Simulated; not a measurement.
# Rb2Te3: one candidate structure, part 3 of 4

Where does Rb2Te3 go from the start given, Ga3Ni2 type (P-3m1, No. 164)?

DFT PBE, scalar-relativistic, plane waves, PAW.

### 4 Coarse relaxation (candidate A)

input.yaml reads:

```yaml
crystal:
  lattice:
    - [5.2559848258, 0.0, 0.0]
    - [-2.6279924129, 4.5518163811, 0.0]
    - [0.0, 0.0, 10.8897956614]
  atoms:
    - { symbol: Rb, position: [0.3333333333, 0.6666666667, 0.1817283027] }
    - { symbol: Rb, position: [0.6666666667, 0.3333333333, 0.8182716973] }
    - { symbol: Te, position: [0.0, 0.0, 0.0] }
    - { symbol: Te, position: [0.3333333333, 0.6666666667, 0.524136277] }
    - { symbol: Te, position: [0.6666666667, 0.3333333333, 0.475863723] }
basis:
  ecutwfc: 420
kpoints:
  mp_grid: { grid: [6, 6, 2] }
hamiltonian:
  xc: pbe
scf:
  occupations: { method: gaussian, width: 0.1 }
  lower_state_search: "off"
output:
  forces: true
  stress: true
  eigenvalues: true
relax:
  adjacent_minimum: "off"
  f_tol: 0.04
  max_steps: 70
  cell: { stress_tol: 0.4 }
```

The run is started by

```console
$ dft run input.yaml --threads 1 --pin off --max-ram 2560MiB --backend cpu --events-out ev --progress --plain --runs-dir out
```

The program printed:

```text
Warning: RAYON_NUM_THREADS=1 ignored (pool sized by the plan → 1); use --threads N
Engine: dft, x86_64-unknown-linux-gnu
Pseudopotentials: kind: paw
Pseudopotential: Rb, paw, valence charge 9, recommended cutoff 420 eV (normal), Rb.paw
Pseudopotential: Te, paw, valence charge 16, recommended cutoff 420 eV (normal), Te.paw
Functional definition: PBE
  parameter kappa = 0.804
  parameter beta = 0.06672455060314922
  exchange = pbe_x(kappa = kappa, mu = beta*pi^2/3)
  correlation = pbe_c(beta = beta)
Crystal: 5 atoms, lattice volume = 260.530 Å³
Basis set: ecut = 420 eV, 5143 PW (Γ), exchange–correlation on 72×72×150 points (8 copies of the dense FFT grid, shifted against one another)
Bands: 40, of which v1, the nominal top of the filled ones, is band 33 counted from 1 (32 counted from 0)
Symmetry: 12 space group operations
Space group: P-3m1 (ITA 164), of the structure as read, at distance tolerance 6.4e-5 Å
k-points: 14 of 72
Non-local potential: Rb, projectors of the file, l = 0: 3, l = 1: 2, l = 2: 2
Non-local potential: Te, projectors of the file, l = 0: 2, l = 1: 2, l = 2: 2, l = 3: 2
PAW form: soft (Blöchl's): semilocal exchange-correlation on the pseudo side does not see the compensation charge
PAW one-centre angular grid: Rb, 110 points (default); XC on 64 Gauss nodes
PAW one-centre angular grid: Te, 590 points (default); XC on 64 Gauss nodes
Initial density: superposition of atomic densities (neutral atoms: chi_scale 0, normalization atom), corrected by the library's trained network
Initial wavefunctions: pseudopotential atomic-orbital guess
Functional: x = pbe(κ = 0.804, μ = 0.2195149727645171), c = pbe(β = 0.06672455060314922)
SCF iter   1: F=—  HF=-27476.978666 eV  |F-HF|=—  |Δ(HF+E_count)|=         —  Δρ=5.34e-3  dr2=9.86e-1  ethr=1.77e-3  ⟨swp⟩=9.9  Hψ=2566  notcnv=0  defer=6
preconditioner: auto → LDOS  [metal: Δε(μ)=0.038 eV  Ē_g=10.023 eV  σ=0.100 eV  W_gap=0.21  n_scr=36 (ndim 8)  ℏωp=13.0 eV  f_vac=0.206  D(μ)=3.73/eV (n_scr^D=22)  β→1.0]
SCF iter   2: F=—  HF=-27477.018014 eV  |F-HF|=—  |Δ(HF+E_count)|=   3.93e-2  Δρ=9.83e-3  dr2=3.37e0  ethr=1.49e-3  ⟨swp⟩=3.0  Hψ=774  notcnv=0  defer=18  recentre
SCF iter   3: F=—  HF=-27476.933114 eV  |F-HF|=—  |Δ(HF+E_count)|=   8.49e-2  Δρ=2.78e-3  dr2=2.67e-1  ethr=1.49e-3  ⟨swp⟩=2.6  Hψ=608  notcnv=0  defer=18
SCF iter   4: F=—  HF=-27476.923101 eV  |F-HF|=—  |Δ(HF+E_count)|=   1.00e-2  Δρ=5.30e-4  dr2=6.03e-3  ethr=4.05e-4  ⟨swp⟩=1.1  Hψ=676  notcnv=0  defer=17
SCF iter   5: F=—  HF=-27476.922939 eV  |F-HF|=—  |Δ(HF+E_count)|=   1.62e-4  Δρ=3.75e-4  dr2=4.29e-3  ethr=9.14e-6  ⟨swp⟩=1.7  Hψ=577  notcnv=0  defer=17
SCF iter   6: F=—  HF=-27476.922841 eV  |F-HF|=—  |Δ(HF+E_count)|=   9.78e-5  Δρ=1.74e-4  dr2=9.26e-4  ethr=6.50e-6  ⟨swp⟩=1.0  Hψ=542  notcnv=0  defer=17
SCF iter   7: F=—  HF=-27476.922811 eV  |F-HF|=—  |Δ(HF+E_count)|=   3.00e-5  Δρ=2.65e-5  dr2=2.25e-5  ethr=1.40e-6  ⟨swp⟩=1.0  Hψ=542  notcnv=0  defer=17
SCF iter   8: F=—  HF=-27476.922782 eV  |F-HF|=—  |Δ(HF+E_count)|=   2.91e-5  Δρ=9.30e-6  dr2=2.89e-6  ethr=3.41e-8  ⟨swp⟩=2.0  Hψ=701  notcnv=0  defer=17
SCF iter   9: F=—  HF=-27476.922782 eV  |F-HF|=—  |Δ(HF+E_count)|=   8.47e-8  Δρ=4.40e-6  dr2=4.18e-7  ethr=4.37e-9  ⟨swp⟩=1.6  Hψ=564  notcnv=0  defer=17
SCF iter  10: F=—  HF=-27476.922782 eV  |F-HF|=—  |Δ(HF+E_count)|=  2.55e-10  Δρ=2.54e-6  dr2=1.43e-7  ethr=1.52e-10  ⟨swp⟩=12.6  Hψ=2408  notcnv=0
SCF iter  11: F=-27476.922782 eV  HF=-27476.922782 eV  |F-HF|=3.20e-10  |Δ(HF+E_count)|=   4.02e-9  Δρ=3.37e-7  dr2=6.76e-10  ethr=1.52e-10  ⟨swp⟩=3.6  Hψ=1353  notcnv=0
SCF 1 converged in 11 iterations: F = -27476.922782 eV  dr2 = 6.76e-10
relax step   1: F+E_penalty+E_count = -27476.92278198 eV  Δ(F+E_penalty+E_count) = +0.000e0 eV  max|allowed force component| = 3.269e-1 eV/Å  Δτ_max = 0.0000 Å  P = -0.246 GPa  Ω = 260.530 Å³  (11 SCF iters, dr2 threshold 1.00e-7 eV, accepted)
Crystal: 5 atoms, lattice volume = 256.268 Å³
Basis set: ecut = 420 eV, 5023 PW (Γ), exchange–correlation on 72×72×150 points (8 copies of the dense FFT grid, shifted against one another)
Initial density: handed on by an earlier stage of this run
Initial wavefunctions: those handed on with the density
iter 1 solved again at ethr=1.39e-4 eV; its pass at ethr=3.10e-3 eV (dr2=9.16e-2 eV) is discarded
SCF iter   1: F=—  HF=-27476.975903 eV  |F-HF|=—  |Δ(HF+E_count)|=         —  Δρ=3.52e-3  dr2=9.27e-2  ethr=1.39e-4  ⟨swp⟩=1.7  Hψ=2817  notcnv=0
preconditioner: auto → LDOS  [metal: Δε(μ)=0.013 eV  Ē_g=9.996 eV  σ=0.100 eV  W_gap=0.07  n_scr=36 (ndim 8)  ℏωp=13.1 eV  f_vac=0.197  D(μ)=6.90/eV (n_scr^D=36)  β→1.0]
SCF iter   2: F=—  HF=-27476.968644 eV  |F-HF|=—  |Δ(HF+E_count)|=   7.26e-3  Δρ=3.07e-3  dr2=2.41e-2  ethr=1.39e-4  ⟨swp⟩=2.9  Hψ=1138  notcnv=0
SCF iter   3: F=—  HF=-27476.959874 eV  |F-HF|=—  |Δ(HF+E_count)|=   8.77e-3  Δρ=4.64e-4  dr2=9.56e-4  ethr=3.65e-5  ⟨swp⟩=2.0  Hψ=1051  notcnv=0
SCF iter   4: F=—  HF=-27476.959714 eV  |F-HF|=—  |Δ(HF+E_count)|=   1.60e-4  Δρ=8.11e-5  dr2=2.08e-5  ethr=1.45e-6  ⟨swp⟩=2.0  Hψ=999  notcnv=0
SCF iter   5: F=—  HF=-27476.959693 eV  |F-HF|=—  |Δ(HF+E_count)|=   2.09e-5  Δρ=1.88e-5  dr2=1.13e-6  ethr=3.15e-8  ⟨swp⟩=2.0  Hψ=769  notcnv=0
SCF iter   6: F=-27476.959694 eV  HF=-27476.959694 eV  |F-HF|=1.69e-8  |Δ(HF+E_count)|=   1.20e-6  Δρ=3.07e-6  dr2=7.29e-8  ethr=7.58e-10  ⟨swp⟩=8.6  Hψ=2620  notcnv=0
SCF 2 converged in 6 iterations: F = -27476.959694 eV  dr2 = 7.29e-8
relax step   2: F+E_penalty+E_count = -27476.95969382 eV  Δ(F+E_penalty+E_count) = -3.691e-2 eV  max|allowed force component| = 1.204e-1 eV/Å  Δτ_max = 0.0839 Å  P = -0.218 GPa  Ω = 256.268 Å³  energy of the carried Pulay correction = +2.325e-4 eV  (6 SCF iters, dr2 threshold 5.00e-7 eV, accepted)
Crystal: 5 atoms, lattice volume = 254.533 Å³
Basis set: ecut = 420 eV, 4951 PW (Γ), exchange–correlation on 72×72×150 points (8 copies of the dense FFT grid, shifted against one another)
iter 1 solved again at ethr=1.24e-4 eV; its pass at ethr=3.10e-3 eV (dr2=8.17e-2 eV) is discarded
SCF iter   1: F=—  HF=-27476.970954 eV  |F-HF|=—  |Δ(HF+E_count)|=         —  Δρ=1.60e-3  dr2=8.14e-2  ethr=1.24e-4  ⟨swp⟩=1.5  Hψ=2643  notcnv=0
preconditioner: auto → LDOS  [metal: Δε(μ)=0.007 eV  Ē_g=10.012 eV  σ=0.100 eV  W_gap=0.04  n_scr=36 (ndim 8)  ℏωp=13.2 eV  f_vac=0.195  D(μ)=6.63/eV (n_scr^D=36)  β→1.0]
SCF iter   2: F=—  HF=-27476.967696 eV  |F-HF|=—  |Δ(HF+E_count)|=   3.26e-3  Δρ=7.00e-4  dr2=1.77e-3  ethr=1.23e-4  ⟨swp⟩=1.0  Hψ=560  notcnv=0
SCF iter   3: F=—  HF=-27476.967383 eV  |F-HF|=—  |Δ(HF+E_count)|=   3.13e-4  Δρ=4.04e-4  dr2=5.42e-4  ethr=2.68e-6  ⟨swp⟩=2.0  Hψ=1004  notcnv=0
SCF iter   4: F=—  HF=-27476.967229 eV  |F-HF|=—  |Δ(HF+E_count)|=   1.53e-4  Δρ=8.71e-5  dr2=3.24e-5  ethr=8.21e-7  ⟨swp⟩=2.0  Hψ=999  notcnv=0
SCF iter   5: F=—  HF=-27476.967192 eV  |F-HF|=—  |Δ(HF+E_count)|=   3.77e-5  Δρ=9.08e-6  dr2=3.36e-7  ethr=7.58e-10  ⟨swp⟩=7.8  Hψ=3184  notcnv=0
SCF iter   6: F=-27476.967192 eV  HF=-27476.967192 eV  |F-HF|=2.07e-8  |Δ(HF+E_count)|=   5.04e-8  Δρ=4.22e-6  dr2=6.69e-8  ethr=5.09e-10  ⟨swp⟩=3.0  Hψ=2256  notcnv=0
SCF 3 converged in 6 iterations: F = -27476.967192 eV  dr2 = 6.69e-8
relax step   3: F+E_penalty+E_count = -27476.96719168 eV  Δ(F+E_penalty+E_count) = -7.498e-3 eV  max|allowed force component| = 2.754e-2 eV/Å  Δτ_max = 0.0153 Å  P = -0.020 GPa  Ω = 254.533 Å³  energy of the carried Pulay correction = +3.282e-4 eV  (6 SCF iters, dr2 threshold 5.00e-7 eV, accepted)
Initial wavefunctions: pseudopotential atomic-orbital guess (no wavefunctions were taken with the density)
iter 1 solved again at ethr=5.75e-7 eV; its pass at ethr=3.10e-3 eV (dr2=3.80e-4 eV) is discarded
SCF iter   1: F=—  HF=-27476.966406 eV  |F-HF|=—  |Δ(HF+E_count)|=         —  Δρ=4.74e-5  dr2=6.74e-7  ethr=5.75e-7  ⟨swp⟩=3.2  Hψ=3972  notcnv=0
eigensolver tolerance schedule: the retry pair's looser diagonalisation over-reported the residual by 562.08 of it (diagonalisation noise at 0.12 of the residual, at the tolerance the schedule requests for it); recorded, not acted on — ethr = c·dr2/N_el stays at c = 1.0e-1
preconditioner: auto → LDOS  [metal: Δε(μ)=0.062 eV  Ē_g=10.005 eV  σ=0.100 eV  W_gap=0.33  n_scr=36 (ndim 8)  ℏωp=13.2 eV  f_vac=0.195  D(μ)=7.73/eV (n_scr^D=50)  β→1.0]
SCF iter   2: F=—  HF=-27476.966837 eV  |F-HF|=—  |Δ(HF+E_count)|=   4.31e-4  Δρ=5.57e-6  dr2=1.86e-7  ethr=1.02e-9  ⟨swp⟩=2.9  Hψ=1259  notcnv=0
SCF iter   3: F=—  HF=-27476.966837 eV  |F-HF|=—  |Δ(HF+E_count)|=   2.16e-7  Δρ=2.03e-6  dr2=6.97e-9  ethr=2.82e-10  ⟨swp⟩=2.0  Hψ=1026  notcnv=0
SCF iter   4: F=-27476.966837 eV  HF=-27476.966837 eV  |F-HF|=4.95e-10  |Δ(HF+E_count)|=   2.54e-7  Δρ=8.00e-7  dr2=1.86e-9  ethr=4.85e-12  ⟨swp⟩=9.5  Hψ=2640  notcnv=0
SCF 4 converged in 4 iterations: F = -27476.966837 eV  dr2 = 1.86e-9
relax step   4: F+E_penalty+E_count = -27476.96683716 eV  Δ(F+E_penalty+E_count) = +3.545e-4 eV  max|allowed force component| = 2.744e-2 eV/Å  Δτ_max = 0.0000 Å  P = -0.020 GPa  Ω = 254.533 Å³  stress off target by 1.49e-1 GPa  SCF on the basis re-selected at this cell (its energy is not comparable with the rows above)  (4 SCF iters)
basis re-selected at this cell: Δ(F+E_penalty+E_count) = +3.545e-4 eV, ΔP = +0.000 GPa vs the last step (what re-selecting the basis moved, of the pressure what is left beyond the Pulay correction that the steps carried, after the strain that the cell walked since its last selection, with what the two solves' SCF thresholds leave and, on support functions, any second-order correction that the steps lacked; it is no measure of the basis error at this ecutwfc). This SCF's stress stands 1.49e-1 GPa from its target on what of the cell is left free (relax.cell.stress_tol is 4.00e-1 GPa) and its largest allowed force component is 2.74e-2 eV/Å (relax.f_tol is 4.00e-2 eV/Å): within both
SCF converged after 4 iterations
Free energy (F): -27476.966837 eV
Harris-Foulkes:  -27476.966837 eV  (|F-HF|=4.95e-10)
Internal energy: -27476.928183 eV  (E = F + TS)
E sigma→0 (E₀):  -27476.947510 eV
Entropy (-TS):   -0.038654 eV (-7.731 meV/atom)
Fermi energy:    3.653911 eV
--- Per-component energies (eV) ---
  E_band       = -1170.298941
  E_kinetic    = 924.852004
  E_local      = -6880.407003  (includes V_loc(G=0)·N_el)
  E_nonlocal   = -584.417055
  E_hartree    = 3583.809676
  E_xc         = -632.683955
  E_vxc        = -584.131863  (∫ρ·V_xc dr)
  E_paw        = -19222.843043  (= ΣΔE_a)
  E_vpaw       = -1213.814525  (= ΣTr[D̂ρ^β])
  E_aug_tail   = -0.000575  (compensation charges beyond the density's cutoff)
  E_ewald      = -4665.238233
  E_smearing   = -0.038654  (= −TS)
  E_closure    = -0.000000  (closes the sum)
  Σ components = -27476.966837   (vs F -27476.966837, Δ=0.00e0)
--- Forces (eV/Å), atoms counted from 1 ---
  atom   1  Rb     0.00000000    -0.00000000    -0.02743915
  atom   2  Rb    -0.00000000     0.00000000     0.02743915
  atom   3  Te     0.00000000    -0.00000000     0.00000000
  atom   4  Te     0.00000000    -0.00000000    -0.01994475
  atom   5  Te     0.00000000     0.00000000     0.01994475
  max |Σ_I F_I| component: 4.48e-18 eV/Å
--- Stress (GPa, compression-positive) ---
       -0.103566       0.000000      -0.000000
        0.000000      -0.103566      -0.000000
        0.000000      -0.000000       0.148529
  P = ⅓ Tr σ = -0.0195 GPa (-0.195 kbar)
--- Band table (eV; the first three rows and the last of 14) ---
  k-point 0: bands = ["-33.7057", "-33.7057", "-33.6754", "-33.6754", "-33.5021", "-33.5021", "-33.4963", "-33.4963", "-33.4508", "-33.4261", "-31.1035", "-31.1035", "-31.0596", "-31.0596", "-31.0409", "-22.8296", "-22.8269", "-8.9885", "-7.0632", "-6.9390", "-6.9241", "-6.9241", "-6.9197", "-6.9197", "-5.4644", "-5.0946", "-0.0260", "-0.0260", "0.6479", "2.9917", "3.0408", "3.4324", "3.4324", "3.7252", "3.7252", "6.0935", "8.1301", "8.3461", "8.9295", "8.9295"]
  k-point 1: bands = ["-33.7057", "-33.7057", "-33.6754", "-33.6754", "-33.5021", "-33.5021", "-33.4963", "-33.4963", "-33.4509", "-33.4261", "-31.1035", "-31.1035", "-31.0596", "-31.0596", "-31.0409", "-22.8296", "-22.8269", "-8.9879", "-7.0994", "-6.9238", "-6.9238", "-6.9200", "-6.9200", "-6.8991", "-5.4645", "-5.1000", "-0.0262", "-0.0262", "0.6690", "2.7120", "3.2841", "3.4389", "3.4389", "3.7188", "3.7188", "6.7212", "7.1019", "8.3681", "8.8862", "8.8862"]
  k-point 2: bands = ["-33.7095", "-33.7064", "-33.6746", "-33.6712", "-33.5030", "-33.5023", "-33.4973", "-33.4963", "-33.4482", "-33.4268", "-31.1035", "-31.1035", "-31.0596", "-31.0596", "-31.0409", "-22.8289", "-22.8265", "-8.8475", "-7.0681", "-6.9487", "-6.9374", "-6.9324", "-6.9266", "-6.9201", "-5.8058", "-5.0687", "-0.2070", "-0.0386", "1.0822", "2.6781", "3.0827", "3.4153", "3.6083", "3.6711", "3.8689", "6.4961", "7.9841", "8.3253", "8.4680", "8.7454"]
  k-point 13: bands = ["-33.7240", "-33.6905", "-33.6905", "-33.6555", "-33.5034", "-33.5031", "-33.5031", "-33.4963", "-33.4345", "-33.4345", "-31.1035", "-31.1035", "-31.0596", "-31.0596", "-31.0409", "-22.8258", "-22.8258", "-7.6417", "-7.6417", "-7.0898", "-6.9654", "-6.9591", "-6.9591", "-6.9168", "-6.9168", "-4.9841", "-1.1161", "1.1159", "1.1159", "3.0994", "3.0994", "3.2787", "3.2787", "3.4026", "5.3438", "7.5797", "7.9483", "7.9483", "7.9574", "9.1222"]
--- Relaxed structure (3 steps of the walk, 3 accepted, 1 SCFs on fresh bases) ---
  F+E_penalty+E_count = -27476.96683716 eV   max|allowed force component| = 2.744e-2 eV/Å   (the final SCF, on the basis selected at the relaxed cell)
  cell:  # Å, volume = 254.5330 Å³
    - [5.170705468378785, 0.0, -4.550480143103872e-18]
    - [-2.5853527341893927, 4.477962291103143, 2.2752400715519357e-18]
    - [-9.428071153503697e-18, 2.1891865333659245e-33, 10.992941351760255]
  atoms:
    - { symbol: Rb, position: [0.3333333333333333, 0.6666666666666666, 0.18203401611502593] }
    - { symbol: Rb, position: [0.6666666666666666, 0.3333333333333333, 0.8179659838849741] }
    - { symbol: Te, position: [1.639390963442728e-36, 2.8207493201981015e-36, -4.460346074216981e-19] }
    - { symbol: Te, position: [0.3333333333333333, 0.6666666666666666, 0.5304385941924726] }
    - { symbol: Te, position: [0.6666666666666666, 0.3333333333333333, 0.4695614058075274] }
```

Run time: 18 s. Hardware: 1 thread of Intel Xeon 6975P-C (Granite Rapids), shared host; peak memory 0.56 GiB.

Relaxation path:

| step | E - E(step 1) (eV/cell) | largest force component (eV/Å) | pressure (GPa) | volume (Å³) |
| --- | --- | --- | --- | --- |
| 1 | 0.0000 | 0.3269 | -0.25 | 260.53 |
| 2 | -0.0369 | 0.1204 | -0.22 | 256.27 |
| 3 | -0.0444 | 0.0275 | -0.02 | 254.53 |
| 4 | -0.0441 | 0.0274 | -0.02 | 254.53 |

Step 1 is the start. Step 4 repeats the geometry before it on a plane-wave basis chosen anew for that cell, so its energy need not be comparable with the rows above.

|  | before | after | change |
| --- | --- | --- | --- |
| a (Å) | 5.256 | 5.171 | -1.6 % |
| b (Å) | 5.256 | 5.171 | -1.6 % |
| c (Å) | 10.890 | 10.993 | +0.9 % |
| volume (Å³/atom) | 52.11 | 50.91 | -2.3 % |
| shortest distance (Å) | 3.080 | 3.059 | -0.7 % |
| space group (0.01 Å) | P-3m1 | P-3m1 | same |

Forces and stress were held to the start's 12 operations: a distortion of lower symmetry was not tested.

[end of part 3 of 4]
